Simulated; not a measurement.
# Sn3Br2: a trial structure relaxed, part 3 of 4

Aim: relax Sn3Br2 from this start, anti-corundum type (R-3c, No. 167), and see where it ends.

DFT PBE, scalar-relativistic, plane waves, PAW. The steps go on from the part before.

### Step 4. Full relaxation

input.yaml reads:

```yaml
crystal:
  lattice:
    - [2.9906682404, 1.7266631136, 10.3451063398]
    - [-2.9906682404, 1.7266631136, 10.3451063398]
    - [0.0, -3.4533262272, 10.3451063398]
  atoms:
    - { symbol: Sn, position: [0.9064588956, 0.5935411044, 0.25] }
    - { symbol: Sn, position: [0.25, 0.9064588956, 0.5935411044] }
    - { symbol: Sn, position: [0.5935411044, 0.25, 0.9064588956] }
    - { symbol: Sn, position: [0.0935411044, 0.4064588956, 0.75] }
    - { symbol: Sn, position: [0.75, 0.0935411044, 0.4064588956] }
    - { symbol: Sn, position: [0.4064588956, 0.75, 0.0935411044] }
    - { symbol: Br, position: [0.3396548669, 0.3396548669, 0.3396548669] }
    - { symbol: Br, position: [0.1603451331, 0.1603451331, 0.1603451331] }
    - { symbol: Br, position: [0.6603451331, 0.6603451331, 0.6603451331] }
    - { symbol: Br, position: [0.8396548669, 0.8396548669, 0.8396548669] }
basis:
  ecutwfc: 420
kpoints:
  mp_grid: { grid: [6, 6, 6] }
hamiltonian:
  xc: pbe
scf:
  occupations: { method: gaussian, width: 0.1 }
output:
  forces: true
  stress: true
  eigenvalues: true
  write_density: true
  write_potential: true
  elf: true
  volumetric_format: npy
relax:
  adjacent_minimum: "off"
  f_tol: 0.01
  max_steps: 80
  cell: { stress_tol: 0.05 }
```

Launch:

```console
> dft run input.yaml --threads 1 --pin off --max-ram 2560MiB --backend cpu --events-out ev --progress --plain --runs-dir out
```

What it wrote:

```text
Warning: RAYON_NUM_THREADS=1 ignored (pool sized by the plan → 1); use --threads N
basis.fft_grid_basis auto: the FFT boxes are laid along the combinations [[1, -1, 0], [0, 1, 0], [0, -1, 1]] of the cell's own vectors, 5.981, 10.906 and 5.981 Å long. The dense box has 40×75×40 points. Along the cell's own vectors, as sized, it would have 75×75×75, 3.52 times as many. Of the 12 symmetry operations that the crystal satisfies within crystal.symmetry.tolerance (time reversal apart; of a slab, those that keep its plane) the dense box along the cell's own vectors carries 12, and the one as laid loses 8 of those. basis.fft_grid_basis: typed keeps the cell's own vectors: state it where this run's energies or levels are differenced outside the engine with another run's, or held beside a run that keeps those vectors. Those combinations have planes normal to reciprocal vector 3, as the cell's own vectors have. Each planar average written beside output.write_density, output.write_potential has a row for each plane of the box: 40. The volumetric files lie along those combinations, not along the cell's own vectors: a cube or XSF file states them, and fields.json those of NumPy files.
Engine: dft, x86_64-unknown-linux-gnu
Pseudopotentials: kind: paw
Pseudopotential: Sn, paw, valence charge 14, recommended cutoff 420 eV (normal), Sn.paw
Pseudopotential: Br, paw, valence charge 7, recommended cutoff 420 eV (normal), Br.paw
Functional definition: PBE
  parameter kappa = 0.804
  parameter beta = 0.06672455060314922
  exchange = pbe_x(kappa = kappa, mu = beta*pi^2/3)
  correlation = pbe_c(beta = beta)
Crystal: 10 atoms, lattice volume = 320.525 Å³
Basis set: ecut = 420 eV, 6185 PW (Γ), FFT grids on a1−a2, a2, −a2+a3, exchange–correlation on 80×150×80 points (8 copies of the dense FFT grid, shifted against one another)
Bands: 68, of which v1, the nominal top of the filled ones, is band 56 counted from 1 (55 counted from 0)
Symmetry: 12 space group operations
Space group: R-3c (ITA 167), of the structure as read, at distance tolerance 6.8e-5 Å
k-points: 32 of 216
Non-local potential: Sn, projectors of the file, l = 0: 2, l = 1: 2, l = 2: 2, l = 3: 2
Non-local potential: Br, projectors of the file, l = 0: 2, l = 1: 2, l = 2: 2
PAW form: soft (Blöchl's): semilocal exchange-correlation on the pseudo side does not see the compensation charge
PAW one-centre angular grid: Sn, 590 points (default); XC on 64 Gauss nodes
PAW one-centre angular grid: Br, 110 points (default); XC on 64 Gauss nodes
Initial density: superposition of atomic densities (neutral atoms: chi_scale 0, normalization atom), corrected by the library's trained network
Initial wavefunctions: pseudopotential atomic-orbital guess
Functional: x = pbe(κ = 0.804, μ = 0.2195149727645171), c = pbe(β = 0.06672455060314922)
SCF iter   1: F=—  HF=-47279.977388 eV  |F-HF|=—  |Δ(HF+E_count)|=         —  Δρ=1.79e-3  dr2=2.49e-2  ethr=1.77e-3  ⟨swp⟩=7.1  Hψ=8839  notcnv=0  defer=4
preconditioner: auto → LDOS  [metal: Δε(μ)=0.029 eV  Ē_g=16.472 eV  σ=0.100 eV  W_gap=0.16  n_scr=60 (ndim 8)  ℏωp=22.0 eV  f_vac=0.064  D(μ)=5.30/eV (n_scr^D=28)  β→1.0]
SCF iter   2: F=—  HF=-47279.970805 eV  |F-HF|=—  |Δ(HF+E_count)|=   6.58e-3  Δρ=9.90e-4  dr2=3.94e-3  ethr=2.22e-5  ⟨swp⟩=2.9  Hψ=4606  notcnv=0  defer=14
SCF iter   3: F=—  HF=-47279.969749 eV  |F-HF|=—  |Δ(HF+E_count)|=   1.06e-3  Δρ=4.05e-4  dr2=6.81e-4  ethr=3.51e-6  ⟨swp⟩=2.0  Hψ=3855  notcnv=0  defer=14
SCF iter   4: F=—  HF=-47279.969554 eV  |F-HF|=—  |Δ(HF+E_count)|=   1.95e-4  Δρ=1.19e-4  dr2=7.91e-5  ethr=6.08e-7  ⟨swp⟩=2.8  Hψ=4084  notcnv=0  defer=14
SCF iter   5: F=—  HF=-47279.969613 eV  |F-HF|=—  |Δ(HF+E_count)|=   5.94e-5  Δρ=3.54e-5  dr2=6.43e-6  ethr=7.06e-8  ⟨swp⟩=2.0  Hψ=2808  notcnv=0  defer=14
SCF iter   6: F=—  HF=-47279.969612 eV  |F-HF|=—  |Δ(HF+E_count)|=   1.25e-6  Δρ=1.08e-5  dr2=5.68e-7  ethr=5.74e-9  ⟨swp⟩=2.0  Hψ=3855  notcnv=0  defer=14
SCF iter   7: F=-47279.969612 eV  HF=-47279.969612 eV  |F-HF|=1.55e-8  |Δ(HF+E_count)|=   1.09e-7  Δρ=1.77e-6  dr2=1.32e-8  ethr=8.93e-11  ⟨swp⟩=16.6  Hψ=18432  notcnv=0
SCF 1 converged in 7 iterations: F = -47279.969612 eV  dr2 = 1.32e-8
relax step   1: F+E_penalty+E_count = -47279.96961178 eV  Δ(F+E_penalty+E_count) = +0.000e0 eV  max|allowed force component| = 1.136e-1 eV/Å  Δτ_max = 0.0000 Å  P = -0.258 GPa  Ω = 320.525 Å³  (7 SCF iters, dr2 threshold 1.00e-7 eV, accepted)
[... from here on, the SCF cycles and remarks between the steps are left out, and one step in 2 is shown ...]
relax step   2: F+E_penalty+E_count = -47280.01134271 eV  Δ(F+E_penalty+E_count) = -4.173e-2 eV  max|allowed force component| = 1.302e-1 eV/Å  Δτ_max = 0.0275 Å  P = +0.053 GPa  Ω = 317.472 Å³  energy of the carried Pulay correction = +3.860e-4 eV  (6 SCF iters, dr2 threshold 1.00e-6 eV, accepted)
relax step   4: F+E_penalty+E_count = -47280.06242834 eV  Δ(F+E_penalty+E_count) = -3.148e-2 eV  max|allowed force component| = 9.331e-2 eV/Å  Δτ_max = 0.1134 Å  P = +0.447 GPa  Ω = 326.233 Å³  energy of the carried Pulay correction = -7.119e-4 eV  (6 SCF iters, dr2 threshold 3.49e-7 eV, accepted)
relax step   6: F+E_penalty+E_count = -47280.10656589 eV  Δ(F+E_penalty+E_count) = -2.866e-2 eV  max|allowed force component| = 4.135e-2 eV/Å  Δτ_max = 0.1032 Å  P = +0.096 GPa  Ω = 344.556 Å³  energy of the carried Pulay correction = -2.915e-3 eV  (6 SCF iters, dr2 threshold 5.34e-7 eV, accepted)
relax step   8: F+E_penalty+E_count = -47280.15128015 eV  Δ(F+E_penalty+E_count) = -1.200e-2 eV  max|allowed force component| = 3.339e-2 eV/Å  Δτ_max = 0.0579 Å  P = +0.007 GPa  Ω = 362.137 Å³  energy of the carried Pulay correction = -4.918e-3 eV  (6 SCF iters, dr2 threshold 5.51e-7 eV, accepted)
relax step  10: F+E_penalty+E_count = -47280.15273530 eV  Δ(F+E_penalty+E_count) = -1.455e-3 eV  max|allowed force component| = 6.782e-3 eV/Å  Δτ_max = 0.0065 Å  P = -0.009 GPa  Ω = 362.153 Å³  energy of the carried Pulay correction = -4.920e-3 eV  (9 SCF iters, accepted)
relax step  12: F+E_penalty+E_count = -47280.15294513 eV  Δ(F+E_penalty+E_count) = -2.098e-4 eV  max|allowed force component| = 4.436e-4 eV/Å  Δτ_max = 0.0053 Å  P = -0.001 GPa  Ω = 361.279 Å³  energy of the carried Pulay correction = -4.822e-3 eV  (8 SCF iters, accepted)
relax step  14: F+E_penalty+E_count = -47280.20241432 eV  Δ(F+E_penalty+E_count) = -1.120e-2 eV  max|allowed force component| = 4.124e-3 eV/Å  Δτ_max = 0.0187 Å  P = +0.173 GPa  Ω = 364.090 Å³  energy of the carried Pulay correction = -3.379e-4 eV  (5 SCF iters, dr2 threshold 5.95e-7 eV, accepted)
relax step  16: F+E_penalty+E_count = -47280.24155076 eV  Δ(F+E_penalty+E_count) = -2.297e-2 eV  max|allowed force component| = 8.054e-3 eV/Å  Δτ_max = 0.0394 Å  P = +0.138 GPa  Ω = 375.045 Å³  energy of the carried Pulay correction = -1.660e-3 eV  (6 SCF iters, dr2 threshold 4.76e-7 eV, accepted)
relax step  18: F+E_penalty+E_count = -47280.29558251 eV  Δ(F+E_penalty+E_count) = -2.369e-2 eV  max|allowed force component| = 6.332e-3 eV/Å  Δτ_max = 0.0567 Å  P = +0.140 GPa  Ω = 394.672 Å³  energy of the carried Pulay correction = -4.055e-3 eV  (6 SCF iters, dr2 threshold 4.34e-7 eV, accepted)
relax step  20: F+E_penalty+E_count = -47280.30214089 eV  Δ(F+E_penalty+E_count) = -5.468e-3 eV  max|allowed force component| = 8.155e-3 eV/Å  Δτ_max = 0.0182 Å  P = -0.010 GPa  Ω = 407.664 Å³  energy of the carried Pulay correction = -5.643e-3 eV  (6 SCF iters, dr2 threshold 1.79e-7 eV, accepted)
relax step  22: F+E_penalty+E_count = -47280.31663570 eV  Δ(F+E_penalty+E_count) = -1.428e-2 eV  max|allowed force component| = 1.331e-3 eV/Å  Δτ_max = 0.0000 Å  P = +0.047 GPa  Ω = 406.738 Å³  stress off target by 1.48e-1 GPa  SCF on the basis re-selected at this cell (its energy is not comparable with the rows above)  (7 SCF iters)
relax step  24: F+E_penalty+E_count = -47280.32441663 eV  Δ(F+E_penalty+E_count) = -4.199e-3 eV  max|allowed force component| = 1.366e-2 eV/Å  Δτ_max = 0.0581 Å  P = +0.044 GPa  Ω = 424.817 Å³  energy of the carried Pulay correction = -1.941e-3 eV  (8 SCF iters, dr2 threshold 2.13e-8 eV, accepted)
relax step  26: F+E_penalty+E_count = -47280.32430853 eV  Δ(F+E_penalty+E_count) = +1.041e-4 eV  max|allowed force component| = 3.346e-4 eV/Å  Δτ_max = 0.0041 Å  P = +0.001 GPa  Ω = 429.455 Å³  energy of the carried Pulay correction = -2.445e-3 eV  (8 SCF iters, accepted)
relax step  27: F+E_penalty+E_count = -47280.32676862 eV  Δ(F+E_penalty+E_count) = -2.460e-3 eV  max|allowed force component| = 1.008e-4 eV/Å  Δτ_max = 0.0000 Å  P = -0.001 GPa  Ω = 429.455 Å³  stress off target by 2.47e-3 GPa  SCF on the basis re-selected at this cell (its energy is not comparable with the rows above)  (6 SCF iters)
[... 1 line left out ...]
WARN: The input density's exchange-correlation potential varies sharply where the density is thin. Do not read a vacuum level from v_tot or v_xc, or from such a field of the output density. On a cell that repeats whose density bears no net charge and no dipole along the vacuum's axis use v_es (v_loc + v_h of the components); under efield.dipole_correction with no amplitude use v_es + v_field, which holds any external_charges[].barrier, or the levels of the report's work_function block, which leave it out; under a non-zero efield.amplitude the vacuum is tilted and has no level; on a cell that repeats and bears such a dipole with no correction it is tilted too, and efield.dipole_correction with no amplitude gives each side of its ramp a level where efield: is served; in a cell that repeats whose density bears a net charge (total_charge, or a fill off its count) it is curved and has none; of a slab under crystal.periodic whose density bears no net charge use v_es, which has a level on each side, short of where the two are joined; of another it falls or rises all the way out and has none; of a slab beside external_charges read slab_vacuum_level instead, which it has where they leave it neutral. The grid or the basis barely resolves most such structure, and the values can differ between equally converged runs; as a rule a tighter scf.convergence.dr2_threshold does not remove it. Where the density itself ripples (under the LDA too) a higher basis.ecutwfc lessens it. The files hold the spikes' plane waves up to the density's cutoff. Files: v_tot and the like, and their columns of v_z.tsv (output.write_potential); v_xc and the like, and their columns of v_comp_z.tsv (output.write_potential_components); where files of the output density stand in their place, no point of their own thin density is over the threshold below, and this is of outcome.potential() and, of a run that writes arrays (npy), the arrays of these names. Measured: with its Gaussian average of σ = 0.25 Å subtracted twice, the exchange-correlation potential is over 0.1 eV at 390 of the grid points where the equally averaged density (valence and model cores) is under 1e-3 e/Å³, and 2.97 eV at the most among them, at an averaged density of 6.9e-4 e/Å³. See output.write_potential in the manual, Limitations
SCF converged after 6 iterations
Free energy (F): -47280.326769 eV
Harris-Foulkes:  -47280.326769 eV  (|F-HF|=7.28e-12)
Internal energy: -47280.279730 eV  (E = F + TS)
E sigma→0 (E₀):  -47280.303249 eV
Entropy (-TS):   -0.047039 eV (-4.704 meV/atom)
Fermi energy:    3.499434 eV
--- Per-component energies (eV) ---
  E_band       = -1172.568340
  E_kinetic    = 1640.100640
  E_local      = -12217.834085  (includes V_loc(G=0)·N_el)
  E_nonlocal   = 83.532944
  E_hartree    = 6229.849035
  E_xc         = -3350.759884
  E_vxc        = -984.968971  (∫ρ·V_xc dr)
  E_paw        = -33789.247146  (= ΣΔE_a)
  E_vpaw       = -2153.096728  (= ΣTr[D̂ρ^β])
  E_aug_tail   = -0.000003  (compensation charges beyond the density's cutoff)
  E_ewald      = -5875.921231
  E_smearing   = -0.047039  (= −TS)
  E_closure    = -0.000000  (closes the sum)
  Σ components = -47280.326769   (vs F -47280.326769, Δ=0.00e0)
--- Forces (eV/Å), atoms counted from 1 ---
  atom   1  Sn     0.00002603    -0.00000000    -0.00000000
  atom   2  Sn    -0.00001302     0.00002254     0.00000000
  atom   3  Sn    -0.00001302    -0.00002254     0.00000000
  atom   4  Sn    -0.00002603     0.00000000     0.00000000
  atom   5  Sn     0.00001302    -0.00002254    -0.00000000
  atom   6  Sn     0.00001302     0.00002254    -0.00000000
  atom   7  Br     0.00000000     0.00000000    -0.00010075
  atom   8  Br     0.00000000    -0.00000000     0.00010075
  atom   9  Br    -0.00000000    -0.00000000     0.00010075
  atom  10  Br    -0.00000000    -0.00000000    -0.00010075
  max |Σ_I F_I| component: 4.62e-18 eV/Å
--- Stress (GPa, compression-positive) ---
       -0.002475       0.000000      -0.000000
        0.000000      -0.002475      -0.000000
       -0.000000      -0.000000       0.001407
  P = ⅓ Tr σ = -0.0012 GPa (-0.012 kbar)
--- Band table (eV; the first three rows and the last of 32) ---
[... 4 lines left out ...]
--- Relaxed structure (24 steps of the walk, 22 accepted, 3 SCFs on fresh bases) ---
  F+E_penalty+E_count = -47280.32676862 eV   max|allowed force component| = 1.008e-4 eV/Å   (the final SCF, on the basis selected at the relaxed cell)
  cell:  # Å, volume = 429.4548 Å³
    - [2.855999515784506, 1.6489120892436249, 15.198843468426917]
    - [-2.855999515784506, 1.6489120892436249, 15.198843468426917]
    - [-5.956701183803276e-33, -3.29782417848725, 15.198843468426917]
  atoms:
    - { symbol: Sn, position: [0.8942063740282833, 0.6057936259717167, 0.24999999999999994] }
    - { symbol: Sn, position: [0.24999999999999994, 0.8942063740282831, 0.6057936259717166] }
    - { symbol: Sn, position: [0.6057936259717166, 0.2499999999999999, 0.8942063740282832] }
    - { symbol: Sn, position: [0.10579362597171671, 0.39420637402828324, 0.75] }
    - { symbol: Sn, position: [0.75, 0.10579362597171676, 0.3942063740282833] }
    - { symbol: Sn, position: [0.3942063740282833, 0.75, 0.10579362597171665] }
    - { symbol: Br, position: [0.36397430178675544, 0.36397430178675544, 0.36397430178675544] }
    - { symbol: Br, position: [0.13602569821324484, 0.13602569821324484, 0.1360256982132448] }
    - { symbol: Br, position: [0.6360256982132448, 0.6360256982132448, 0.6360256982132447] }
    - { symbol: Br, position: [0.8639743017867554, 0.8639743017867554, 0.8639743017867553] }
```

Wall time 18 min (1 thread of Intel Xeon 6975P-C (Granite Rapids), shared host); peak memory 1 GiB.

Step by step:

| step | E - E(step 1) (eV/cell) | largest force component (eV/Å) | pressure (GPa) | volume (Å³) |
| --- | --- | --- | --- | --- |
| 1 | 0.0000 | 0.1136 | -0.26 | 320.53 |
| 2 | -0.0417 | 0.1302 | 0.05 | 317.47 |
| 3 | -0.0613 | 0.0747 | 0.27 | 317.64 |
| 4 | -0.0928 | 0.0933 | 0.45 | 326.23 |
| 5 | -0.1083 | 0.0297 | 0.15 | 331.66 |
| 6 | -0.1370 | 0.0414 | 0.10 | 344.56 |
| 7 | -0.1697 | 0.0510 | 0.12 | 354.90 |
| 8 | -0.1817 | 0.0334 | 0.01 | 362.14 |
| 9 | -0.1780 | 0.0575 | -0.25 | 362.90 |
| 10 | -0.1831 | 0.0068 | -0.01 | 362.15 |
| 11 | -0.1828 | 0.0301 | -0.04 | 359.86 |
| 12 | -0.1833 | 0.0004 | 0.00 | 361.28 |
| 13 | -0.2216 | 0.0024 | 0.17 | 361.28 |
| 14 | -0.2328 | 0.0041 | 0.17 | 364.09 |
| 15 | -0.2490 | 0.0109 | 0.14 | 368.58 |
| 16 | -0.2719 | 0.0081 | 0.14 | 375.05 |
| 17 | -0.3023 | 0.0151 | 0.14 | 384.36 |
| 18 | -0.3260 | 0.0063 | 0.14 | 394.67 |
| 19 | -0.3271 | 0.0535 | -0.13 | 412.66 |
| 20 | -0.3325 | 0.0082 | -0.01 | 407.66 |
| 21 | -0.3327 | 0.0018 | 0.00 | 406.74 |
| 22 | -0.3470 | 0.0013 | 0.05 | 406.74 |
| 23 | -0.3506 | 0.0049 | 0.03 | 411.32 |
| 24 | -0.3548 | 0.0137 | 0.04 | 424.82 |
| 25 | -0.3548 | 0.0056 | 0.02 | 428.11 |
| 26 | -0.3547 | 0.0003 | 0.00 | 429.45 |
| 27 | -0.3572 | 0.0001 | 0.00 | 429.45 |

Step 1 is the start. Steps 13, 22, 27 each repeat the geometry before them on a plane-wave basis chosen anew, so the energy can jump there without any move. Steps 9, 11 were tried and not accepted.

Lengths and angles in the start's conventional setting:

|  | before | after | change |
| --- | --- | --- | --- |
| a (Å) | 5.981 | 5.712 | -4.5 % |
| b (Å) | 5.981 | 5.712 | -4.5 % |
| c (Å) | 31.035 | 45.597 | +46.9 % |
| volume (Å³/atom) | 32.05 | 42.95 | +34.0 % |
| shortest distance (Å) | 3.093 | 3.028 | -2.1 % |
| space group (0.01 Å) | R-3c | R-3c | same |

The end holds layers, chains or molecules that no bond joins, and this functional has no dispersion term, so the space between them comes out too large.

Forces and stress were held to the start's 12 operations: a distortion of lower symmetry was not tested.

The maps below are laid out on this run's own conventional cell (a, b, c = 5.712, 5.712, 45.597 Å).

Density in a lattice plane of the grid's cell (edges 5.71 and 45.60 Å, at 0.000 of the third edge), which holds Sn and Br.

Ten even steps from ' ' (0.00 e/Å³) to '@' (13.92 e/Å³):
```
            
            
            
            
    @@      
            
            
            
            
            
            
            
            
            
        @@  
            
            
            
            
            
```
Columns run along the first of these edges and rows up along the second, over one cell in 6 and 20 even steps from the bottom left corner. Atoms in the plane (fractional): Sn at (0.64, 0.25), Sn at (0.67, 0.58), Sn at (0.69, 0.92), Sn at (0.36, 0.75), Sn at (0.33, 0.42), Sn at (0.31, 0.08), Br at (0.00, 0.36), Br at (0.00, 0.14), Br at (0.00, 0.64), Br at (1.00, 0.86).

ELF in the same plane.

Ten even steps from '0' (0.00) to '9' (0.83):
```
110123
112532
891019
001410
240343
001410
891019
112532
110123
000000
132101
123521
891019
001410
234304
001410
891019
123521
132101
000000
```
Columns run along the first of these edges and rows up along the second, over one cell in 6 and 20 even steps from the bottom left corner. Atoms in the plane (fractional): Sn at (0.64, 0.25), Sn at (0.67, 0.58), Sn at (0.69, 0.92), Sn at (0.36, 0.75), Sn at (0.33, 0.42), Sn at (0.31, 0.08), Br at (0.00, 0.36), Br at (0.00, 0.14), Br at (0.00, 0.64), Br at (1.00, 0.86).

Both are smooth fields of the valence electrons: close to the nuclei they are not physical.

Maxima of ELF outside the ion cores: 0.89 in the shell around Br, 0.9 Å from Br; 0.89 beside Br, off the lines to its neighbours, 0.8 Å from Br; 0.50 beside Sn, off the lines to its neighbours, 1.4 Å from Sn.

(Part 3 of 4 ends here.)
